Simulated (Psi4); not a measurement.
# GaHClOF (SMILES [OH][Ga]([F])[Cl]) at DLPNO-MP2/cc-pVDZ (density fitting with def2-universal-jkfit, density fitting for correlation, pno convergence normal, sweep point 2)

What is the energy change on altering one bond length of GaHClOF at DLPNO-MP2/cc-pVDZ (density fitting with def2-universal-jkfit, density fitting for correlation, pno convergence normal, sweep point 2)? 

The results are computed with Psi4 1.11.

## Step 1: The system as given

GaHClOF: 5 atoms, total charge 0, spin state singlet. SMILES: `[OH][Ga]([F])[Cl]`. The coordinates come from a PBE0-D4/def2-TZVP relaxation. This is one conformer, not always the lowest.

Bond lengths: O1–Ga2 1.761 Å, Ga2–F3 1.733 Å, Ga2–Cl4 2.115 Å, O1–H5 0.961 Å. Angles: O1–Ga2–F3 117.4°, O1–Ga2–Cl4 124.1°, F3–Ga2–Cl4 118.5°, Ga2–O1–H5 113.2°.

## Step 2: A single-point energy at DLPNO-MP2/cc-pVDZ (density fitting with def2-universal-jkfit, density fitting for correlation, pno convergence normal, sweep point 2)

job.dat reads:

```
memory 1.6 GB

molecule {
  O     -0.77743333    -2.29204882     1.07223060
  Ga     0.04667624     0.36660687    -0.75059922
  F     -0.64590839     0.27155364    -3.94914966
  Cl     1.81470400     3.63413231     0.72244230
  H     -0.34393015    -2.11913888     2.82665234
  units au
  symmetry c1
}

set {
  basis cc-pVDZ
  puream true
  scf_type df
  num_frozen_docc 16
  pno_convergence normal
  df_basis_scf def2-universal-jkfit
}

energy('dlpno-mp2')
print_variables()
```

Launch:

```sh
$ psi4 job.dat job.out -n 1
```

job.out (excerpt; [...] marks lines left out):

```text
[...]
  Running in c1 symmetry.
[...]
  Nuclear repulsion =  365.182967566206628
[...]
  Multiplicity = 1
[...]
  Nalpha       = 33
  Nbeta        = 33
[...]
    Number of basis functions: 78
[...]
   @DF-RHF iter   1: -2557.25405153144629   -4.52754e+00   1.27782e-02 ADIIS/DIIS
[...]
    Orbital Energies [Eh]
    ---------------------
    Doubly Occupied:
       1A   -378.945789     2A   -104.845558     3A    -48.289716
       4A    -42.621054     5A    -42.617820     6A    -42.616985
       7A    -26.266364     8A    -20.582350     9A    -10.573117
      10A     -8.040135    11A     -8.037702    12A     -8.037551
      13A     -6.501603    14A     -4.597787    15A     -4.593997
      16A     -4.592280    17A     -1.547705    18A     -1.365677
      19A     -1.305899    20A     -1.300575    21A     -1.299405
      22A     -1.291265    23A     -1.267722    24A     -1.096598
      25A     -0.708244    26A     -0.648900    27A     -0.618422
      28A     -0.615011    29A     -0.582803    30A     -0.524832
      31A     -0.519480    32A     -0.487468    33A     -0.482843
[...]
  @DF-RHF Final Energy: -2557.74278938209818
   => Energetics <=
    Nuclear Repulsion Energy =            365.1829675662066279
    One-Electron Energy =               -4291.0062019927754591
    Two-Electron Energy =                1368.0804450444704798
    Total Energy =                      -2557.7427893820986355
[...]
 Multipole Moments:
 ------------------------------------------------------------------------------------
     Multipole            Electronic (a.u.)      Nuclear  (a.u.)        Total (a.u.)
 ------------------------------------------------------------------------------------
 L = 1.  Multiply by 2.5417464519 to convert [e a0] to [Debye]
 Dipole X            :         -0.0877977            0.2836878            0.1958901
 Dipole Y            :          0.8732008           -0.8726150            0.0005857
 Dipole Z            :         -2.3604945            3.3256906            0.9651962
 Magnitude           :                                                    0.9848741
[...]
  @LMP2 iter   6:  -0.590976636663 -5.676e-09  1.767e-07
[...]
```

It took 6 s on 1 thread of AMD EPYC 7R43 (Zen 3), shared host; peak memory 0.31 GiB.

## Step 3: The distorted shape, same level

clfgaho.inp reads:

```
memory 1600 MB

molecule {
  O     -1.18947677    -3.62134075     1.98362095
  Ga     0.04667624     0.36660687    -0.75059922
  F     -0.64590839     0.27155364    -3.94914966
  Cl     1.81470400     3.63413231     0.72244230
  H     -0.75597360    -3.44843081     3.73804268
  units bohr
  symmetry c1
}

set globals {
  reference       rhf
  puream          true
  scf_type        df
  num_frozen_docc 16
  pno_convergence normal
  df_basis_scf    def2-universal-jkfit
}

e = energy("dlpno-mp2/cc-pVDZ")
```

Launch:

```sh
$ psi4 -i clfgaho.inp -o clfgaho.out -n 1
```

clfgaho.out (excerpt; [...] marks lines left out):

```text
[...]
  Running in c1 symmetry.
[...]
  Nuclear repulsion =  331.197986032377230
[...]
  Multiplicity = 1
[...]
  Nalpha       = 33
  Nbeta        = 33
[...]
    Number of basis functions: 78
[...]
   @DF-RHF iter   1: -2557.06361605728034   -5.05253e+00   1.32636e-02 DIIS/ADIIS
[...]
    Orbital Energies [Eh]
    ---------------------
    Doubly Occupied:
       1A   -379.011414     2A   -104.872863     3A    -48.352089
       4A    -42.683219     5A    -42.681010     6A    -42.679845
       7A    -26.299336     8A    -20.540058     9A    -10.599952
      10A     -8.066975    11A     -8.064323    12A     -8.064128
      13A     -6.555577    14A     -4.651350    15A     -4.647201
      16A     -4.645383    17A     -1.578514    18A     -1.356920
      19A     -1.352380    20A     -1.350740    21A     -1.348634
      22A     -1.340352    23A     -1.231036    24A     -1.120821
      25A     -0.696452    26A     -0.649570    27A     -0.646451
      28A     -0.583312    29A     -0.575386    30A     -0.512229
      31A     -0.510636    32A     -0.447320    33A     -0.396649
[...]
  @DF-RHF Final Energy: -2557.60805369808349
   => Energetics <=
    Nuclear Repulsion Energy =            331.1979860323772300
    One-Electron Energy =               -4221.3878300502783532
    Two-Electron Energy =                1332.5817903198178556
    Total Energy =                      -2557.6080536980834950
[...]
 Multipole Moments:
 ------------------------------------------------------------------------------------
     Multipole            Electronic (a.u.)      Nuclear  (a.u.)        Total (a.u.)
 ------------------------------------------------------------------------------------
 L = 1.  Multiply by 2.5417464519 to convert [e a0] to [Debye]
 Dipole X            :          0.5743395           -0.1194716            0.4548679
 Dipole Y            :          3.0012761           -2.1732463            0.8280298
 Dipole Z            :         -3.8076550            4.2174307            0.4097756
 Magnitude           :                                                    1.0297836
[...]
  @LMP2 iter   6:  -0.610547755302 -4.445e-08  3.831e-07
[...]
```

Wall time 5.7 s (1 thread of AMD EPYC 7R43 (Zen 3), shared host); peak memory 0.31 GiB.

## Step 4: What came out

Level: DLPNO-MP2/cc-pVDZ (density fitting with def2-universal-jkfit, density fitting for correlation, pno convergence normal, sweep point 2), 16 core orbitals frozen.

| quantity | value |
| --- | --- |
| first shape: total energy | -2558.33377 Eh |
| first shape: HOMO energy (Hartree–Fock orbitals) | -13.14 eV |
| first shape: LUMO energy (Hartree–Fock orbitals) | 1.95 eV |
| first shape: HOMO–LUMO gap (Hartree–Fock orbitals) | 15.09 eV |
| first shape: correlation energy (16 core orbitals frozen) | -591.0 mEh |
| distorted shape: total energy | -2558.21860 Eh |
| distorted shape: HOMO energy (Hartree–Fock orbitals) | -10.79 eV |
| distorted shape: LUMO energy (Hartree–Fock orbitals) | -0.56 eV |
| distorted shape: HOMO–LUMO gap (Hartree–Fock orbitals) | 10.24 eV |
| distorted shape: correlation energy (16 core orbitals frozen) | -610.5 mEh |
| energy change with the O1–Ga2 bond stretched from 1.761 to 2.641 Å | 3.134 eV |

**Reading.** With the O1–Ga2 bond stretched from 1.761 to 2.641 Å the energy rises by 3.13 eV (302 kJ/mol). The first shape isn't relaxed at this level, so the change isn't measured from a minimum.
